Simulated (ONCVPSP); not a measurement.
**Pseudopotential generation for F: ONCV, PBE**

Aim: build the potential from the settings below, then test how well it stands in for the atom: other configurations, scattering, ghost states and the plane-wave cutoff that it needs.

The numbers are computed with ONCVPSP 4.0.1.1 (patched build) (PBE, scalar-relativistic, spin-unpolarised reference atom).

## 1. Starting point

The settings as typed:

```
element                 : fluorine (F, Z = 9)
type                    : optimised norm-conserving Vanderbilt (ONCV)
frozen core             : none
valence charge          : 9
reference configuration : 1s2 2s2 2p5
partial waves           : 1s+2s: rc 0.40 bohr, ncon 4, nbas 8, qcut 40 1/bohr, 3 projectors, debl 1.5 Ha; 2p: rc 1.70 bohr, ncon 5, nbas 10, qcut 9.1 1/bohr, 1 projector; d scattering state at 0.06 Ha: rc 1.75 bohr, ncon 3, nbas 7, qcut 6.1 1/bohr, 3 projectors, debl 0.8 Ha
local potential         : polynomial inside 0.40 bohr (lpopt 5, dvloc0 0 Ha)
core correction         : not asked for
```

An earlier all-electron run gives the scale for the radii.

All-electron outer shells of the reference configuration (PBE, scalar-relativistic, ld1.x):

```tsv
shell	level (eV)	outermost node (bohr)	outermost maximum (bohr)
1s	-663.37	–	0.11
2s	-29.90	0.24	0.76
2p	-11.11	–	0.71
```

## 2. The generation run

Contents of F.dat:

```
# ATOM AND REFERENCE CONFIGURATION
# atsym  z   nc   nv     iexc    psfile
  F 9.00    0    3        4      upf
#
#   n    l    f
    1    0    2.00
    2    0    2.00
    2    1    5.00
#
# PSEUDOPOTENTIAL AND OPTIMIZATION
# lmax
    2
#
#   l,   rc,      ep,       ncon, nbas, qcut
    0    0.40    0.00    4    8   40.00
    1    1.70    0.00    5   10    9.10
    2    1.75    0.06    3    7    6.10
#
# LOCAL POTENTIAL
# lloc, lpopt,  rc(5),   dvloc0
    4    5    0.40    0.00
#
# VANDERBILT-KLEINMAN-BYLANDER PROJECTORs
# l, nproj, debl
    0    3    1.50
    1    1    3.80
    2    3    0.80
#
# MODEL CORE CHARGE
# icmod, fcfact, rcfact
    0    0.00    0.00
#
# LOG DERIVATIVE ANALYSIS
# epsh1, epsh2, depsh
  -12.00    5.00    0.04
#
# OUTPUT GRID
# rlmax, drl
    6.00    0.01
#
# TEST CONFIGURATIONS
# ncnf
    4
# nvcnf
#   n    l    f
    3
    1    0    2.00
    2    0    2.00
    2    1    4.00
#
    3
    1    0    2.00
    2    0    2.00
    2    1    3.00
#
    3
    1    0    2.00
    2    0    2.00
    2    1    2.00
#
    3
    1    0    2.00
    2    0    2.00
    2    1    1.00
#
```

Command:

```bash
$ oncvpsp.x < F.dat > F.out
```

Output in F.out (without the consistency checks and plot data):

```text
ONCVPSP  (Optimized Norm-Conservinng Vanderbilt PSeudopotential)
scalar-relativistic version 4.0.1.1, modified

#   n    l    f        energy (Ha)
    1    0    2.00    -2.4378532E+01
    2    0    2.00    -1.0987895E+00
    2    1    5.00    -4.0834358E-01

Reference configufation results
  iterations    20
  all-electron total energy (Ha)   -9.97443626D+01

Begin loop to  construct optimized pseudo wave functions
and semi-local pseudopoentials for all angular momenta

   Wellstate for l =  0  n =  3
     eigenvalue =   0.4012
     asymptotic potential =   0.9012
     half-point radius =  3.7725

Calculating optimized projector #   1

 for l=   0

    Fraction of norm inside rc  0.963349
    Optimizing pswf for qcut=  39.95 a_B^-1,  ecut= 798.13 Ha
    Residual kinetic energy error=  1.53D-08 Ha

    Energy error per electron        Cutoff
         Ha          eV             Ha
         0.01000     0.27211      430.83
         0.00100     0.02721      522.05
         0.00010     0.00272      600.06
         0.00001     0.00027      664.35

Calculating optimized projector #   2

 for l=   0

    Fraction of norm inside rc  0.044176
    Optimizing pswf for qcut=  39.95 a_B^-1,  ecut= 798.13 Ha
    Residual kinetic energy error=  1.44D-08 Ha

    Energy error per electron        Cutoff
         Ha          eV             Ha
         0.01000     0.27211      341.26
         0.00100     0.02721      454.18
         0.00010     0.00272      554.30
         0.00001     0.00027      636.49

Calculating optimized projector #   3

 for l=   0

    Fraction of norm inside rc  0.006725
    Optimizing pswf for qcut=  39.95 a_B^-1,  ecut= 798.13 Ha
    Residual kinetic energy error=  2.31D-09 Ha

    Energy error per electron        Cutoff
         Ha          eV             Ha
         0.01000     0.27211      235.56
         0.00100     0.02721      364.55
         0.00010     0.00272      477.15
         0.00001     0.00027      573.08

Calculating optimized projector #   1

 for l=   1

    Fraction of norm inside rc  0.848461
    Optimizing pswf for qcut=   9.10 a_B^-1,  ecut=  41.40 Ha
    Residual kinetic energy error=  8.19D-07 Ha

    Energy error per electron        Cutoff
         Ha          eV             Ha
         0.01000     0.27211       23.02
         0.00100     0.02721       28.99
         0.00010     0.00272       33.78
         0.00001     0.00027       37.44

   Wellstate for l =  2  n =  3
     eigenvalue =   0.0600
     asymptotic potential =   0.5600
     half-point radius = 33.2862

   Wellstate for l =  2  n =  4
     eigenvalue =   0.8600
     asymptotic potential =   1.3600
     half-point radius =  6.1606

   Wellstate for l =  2  n =  5
     eigenvalue =   1.6600
     asymptotic potential =   2.1600
     half-point radius =  5.5966

Calculating optimized projector #   1

 for l=   2

    Fraction of norm inside rc  0.000057
    Optimizing pswf for qcut=   6.09 a_B^-1,  ecut=  18.57 Ha
    Residual kinetic energy error=  1.01D-09 Ha

    Energy error per electron        Cutoff
         Ha          eV             Ha
         0.01000     0.27211        0.02
         0.00100     0.02721        0.14
         0.00010     0.00272        0.48
         0.00001     0.00027        1.85

Calculating optimized projector #   2

 for l=   2

    Fraction of norm inside rc  0.069775
    Optimizing pswf for qcut=   6.09 a_B^-1,  ecut=  18.57 Ha
    Residual kinetic energy error=  4.64D-06 Ha

    Energy error per electron        Cutoff
         Ha          eV             Ha
         0.01000     0.27211        3.71
         0.00100     0.02721        8.84
         0.00010     0.00272       13.63
         0.00001     0.00027       17.40

Calculating optimized projector #   3

 for l=   2

    Fraction of norm inside rc  0.131287
    Optimizing pswf for qcut=   6.09 a_B^-1,  ecut=  18.57 Ha
    Residual kinetic energy error=  3.72D-05 Ha

    Energy error per electron        Cutoff
         Ha          eV             Ha
         0.01000     0.27211        7.21
         0.00100     0.02721       12.60
         0.00010     0.00272       16.91
         0.00001     0.00027       20.88

Construct Vanderbilt / Kleinmman-Bylander projectors

B matrix Hermiticity error, ll=   0
   1   2    6.0779E-03
   1   3   -2.5019E-03
   2   3    4.7644E-05

  Orthonormal projector coefficients -8.3694E+01 -3.6761E+01 -6.0979E+00

B matrix Hermiticity error, ll=   2
   1   2    8.8513E-08
   1   3   -3.3142E-07
   2   3    7.6529E-06

  Orthonormal projector coefficients  4.5905E+00 -2.7758E+00 -1.0674E+00

Pseudoatom total energy  -97.480746

Diagnostic tests using Vanderbilt-Kleinman-Bylander pseudopotentials
  1 or more projectors used as specified by nproj input data

   l    rcore       rmatch      e in        delta e   norm test  slope test

   0   0.4015457   0.4137375 -24.3785320  -0.0007565   1.0006319   1.0004801
   0   0.4015457   0.4137375  -1.0987895  -0.0000354   0.9999979   1.0001709
   0   0.4015457   0.4137375   0.4012105  -0.0030281   1.0008579   1.0008579

   1   1.7078368   1.7596904  -0.4083436  -0.0000010   0.9999978   1.0000034

   2   1.7596904   1.8131184   0.0600000  -0.0000279   1.0000136   1.0000136
   2   1.7596904   1.8131184   0.8600000  -0.0000128   1.0000277   1.0000277
   2   1.7596904   1.8131184   1.6600000   0.0000063   1.0000572   1.0000572

 Testing for bound ghosts
   n   l    E NL Schr. Eq   E Basis Diag.   E Cutoff

   1   0      -24.379289      -24.379174   2169.70
   2   0       -1.098825        0.654108   2169.70

   2   1       -0.408345       -0.407734    135.52

 Testing for highly-localized positive-energy ghosts
       l    <radius>/rc     E Basis Diag.   E Cutoff

Test configuration 0

   n   l     f        eae           eps        diff
   1   0  2.0000  -24.37853201  -24.37928851   -7.56D-04
   2   0  2.0000   -1.09878951   -1.09882486   -3.54D-05
   2   1  5.0000   -0.40834358   -0.40834458   -9.95D-07

    Total energies and differences
      AE_ref= -9.97443626D+01  AE_tst= -9.97443626D+01  dif=  0.00D+00
      PS_ref= -9.74807464D+01  PS_tst= -9.74807464D+01  dif= -3.69D-13
      PSP excitation error=  3.69D-13

Test configuration 1

   n   l     f        eae           eps        diff
   1   0  2.0000  -25.14104769  -25.12289022    1.82D-02
   2   0  2.0000   -1.74146106   -1.74318507   -1.72D-03
   2   1  4.0000   -1.04032161   -1.03640991    3.91D-03

    Total energies and differences
      AE_ref= -9.97443626D+01  AE_tst= -9.90317940D+01  dif=  7.13D-01
      PS_ref= -9.74807464D+01  PS_tst= -9.67694074D+01  dif=  7.11D-01
      PSP excitation error=  1.23D-03

Test configuration 2

   n   l     f        eae           eps        diff
   1   0  2.0000  -26.10145694  -26.03505594    6.64D-02
   2   0  2.0000   -2.49865894   -2.49652857    2.13D-03
   2   1  3.0000   -1.80083139   -1.78016717    2.07D-02

    Total energies and differences
      AE_ref= -9.97443626D+01  AE_tst= -9.76211871D+01  dif=  2.12D+00
      PS_ref= -9.74807464D+01  PS_tst= -9.53695553D+01  dif=  2.11D+00
      PSP excitation error=  1.20D-02

Test configuration 3

   n   l     f        eae           eps        diff
   1   0  2.0000  -27.24451375  -27.08796220    1.57D-01
   2   0  2.0000   -3.35182559   -3.33404939    1.78D-02
   2   1  2.0000   -2.67390524   -2.61434677    5.96D-02

    Total energies and differences
      AE_ref= -9.97443626D+01  AE_tst= -9.53928083D+01  dif=  4.35D+00
      PS_ref= -9.74807464D+01  PS_tst= -9.31789967D+01  dif=  4.30D+00
      PSP excitation error=  4.98D-02

Test configuration 4

   n   l     f        eae           eps        diff
   1   0  2.0000  -28.56075320  -28.26424517    2.97D-01
   2   0  2.0000   -4.28883443   -4.23813879    5.07D-02
   2   1  1.0000   -3.64869436   -3.52029847    1.28D-01

    Total energies and differences
      AE_ref= -9.97443626D+01  AE_tst= -9.22396581D+01  dif=  7.50D+00
      PS_ref= -9.74807464D+01  PS_tst= -9.01169632D+01  dif=  7.36D+00
      PSP excitation error=  1.41D-01
```

Run time: 5.8 s. Hardware: 1 thread of Neoverse-N1, shared host.

All-electron and pseudo partial waves u(r) = r·R(r), from the program's wave files:

```csv
r (bohr),1s AE,1s PS,2p AE,2p PS
0.088,2.0760,1.9636,0.1130,0.0386
0.175,1.9389,2.0873,0.3149,0.1455
0.262,1.3844,1.4180,0.5099,0.3022
0.350,0.8857,0.8856,0.6681,0.4845
0.438,0.5371,0.5368,0.7820,0.6623
0.525,0.3177,0.3174,0.8545,0.8099
0.612,0.1839,0.1838,0.8934,0.9143
0.700,0.1044,0.1043,0.9059,0.9706
0.788,0.0586,0.0585,0.8986,0.9814
0.875,0.0329,0.0328,0.8775,0.9575
0.962,0.0183,0.0183,0.8471,0.9116
1.050,0.0101,0.0101,0.8102,0.8545
1.138,0.0056,0.0055,0.7697,0.7956
1.225,0.0031,0.0031,0.7279,0.7406
1.312,0.0017,0.0017,0.6858,0.6906
1.400,0.0009,0.0009,0.6435,0.6449
1.487,0.0005,0.0005,0.6028,0.6030
1.575,0.0003,0.0003,0.5631,0.5631
1.662,0.0002,0.0002,0.5256,0.5256
1.750,0.0001,0.0001,0.4896,0.4896
1.838,0.0000,0.0000,0.4555,0.4555
1.925,0.0000,0.0000,0.4238,0.4238
2.012,0.0000,0.0000,0.3940,0.3940
2.100,0.0000,0.0000,0.3658,0.3658
2.188,0.0000,0.0000,0.3395,0.3395
2.275,0.0000,0.0000,0.3152,0.3152
```

## 3. The configuration tests of the same run

The tests as a table, with energies relative to 1s2 2s2 2p5.

```tsv
valence configuration	charge	ΔE all-electron (eV)	error AE − PS (meV)
1s2 2s2 2p4	+1	19.390	+33
1s2 2s2 2p3	+2	57.775	+327
1s2 2s2 2p2	+3	118.412	+1355
1s2 2s2 2p1	+4	204.216	+3837
```

## 4. Logarithmic derivatives

Taken from the files of the generation run. The phase is arctan(r·R′/R) of the radial function R, unwrapped, with energies in Ha. A pole is an energy at which the radial function vanishes at the test radius. The pseudo phase is shifted by a multiple of π to meet the all-electron one at the reference energy. Levels narrower than the energy grid can be missing from the poles. The last column is the largest difference on the grid between −0.5 and +0.5 Ha.

| channel | radius (bohr) | reference (Ha) | poles AE | poles PS | window around the reference with phases within 0.05 rad (Ha) | largest difference near zero (rad) |
| --- | --- | --- | --- | --- | --- | --- |
| s | 0.41 | -1.10 | none | none | the whole range | 0.000 |
| p | 1.73 | -0.41 | -0.04 | -0.04 | below 1.0 | 0.011 |
| d | 1.78 | 0.06 | 3.46 | 3.46 | the whole range | 0.000 |

Phases (rad) along the scan:

```csv
E (Ha),p AE,p PS,d AE,d PS
-11.96,1.436,1.436,1.445,1.445
-11.08,1.430,1.430,1.440,1.440
-10.20,1.423,1.423,1.434,1.434
-9.32,1.415,1.415,1.427,1.427
-8.44,1.406,1.406,1.419,1.419
-7.56,1.395,1.395,1.410,1.410
-6.68,1.381,1.381,1.399,1.399
-5.80,1.364,1.364,1.386,1.386
-4.92,1.342,1.342,1.370,1.370
-4.04,1.310,1.311,1.348,1.348
-3.16,1.263,1.263,1.319,1.319
-2.28,1.176,1.177,1.276,1.276
-1.40,0.933,0.936,1.206,1.206
-0.52,-0.938,-0.937,1.067,1.067
0.36,-1.790,-1.779,0.673,0.673
1.24,-2.393,-2.293,-0.575,-0.575
2.12,-3.921,-3.709,-1.275,-1.275
3.00,-4.432,-4.362,-1.497,-1.497
3.88,-4.595,-4.557,-1.633,-1.633
4.76,-4.685,-4.663,-1.803,-1.803
```

## 5. Convergence and ghost test

From the same output: the cutoffs (Ha) at which the residual kinetic energy of the hardest occupied pseudo-wave falls to 1 and 0.1 mHa per electron are 522 Ha and 600 Ha.

The program's own ghost test: no bound ghost flagged; no localised positive-energy state flagged.

Cutoff (Ha) at which the first wave of each channel reaches a given error (Ha per electron):

```csv
error,s,p,d
1.0e-02,430.8,23.0,0.0
3.2e-03,478.0,26.2,0.1
1.0e-03,522.1,29.0,0.1
3.2e-04,562.9,31.6,0.3
1.0e-04,600.1,33.8,0.5
3.2e-05,634.0,35.8,0.9
1.0e-05,664.3,37.4,1.9
```

## 6. Results

```
                                                quantity                       value
  cutoffs for 1 and 0.1 mHa per electron, occupied waves           522 Ha and 600 Ha
                                            bound ghosts                  none found
                                          GHOST(+) flags          none at low energy
                       largest miss of a reference level                 21 meV (1s)
                            largest test error (AE − PS)  +3837 meV, for 1s2 2s2 2p1
largest phase difference near zero energy, channels read                   0.011 rad
```

**Reading.** By total energies transferability is poor: the largest error is 3837 meV on 204.2 eV, for 1s2 2s2 2p1. That test lies far up in energy; among those under 40 eV, nearer to bonding, the largest error is 33 meV. The potential is very hard: the looser tolerance needs 522 Ha. The program's ghost test flags no bound state. Near zero energy the phases of the channels with partial waves agree within 0.011 rad. These are tests on the free atom; a crystal test is still owed.
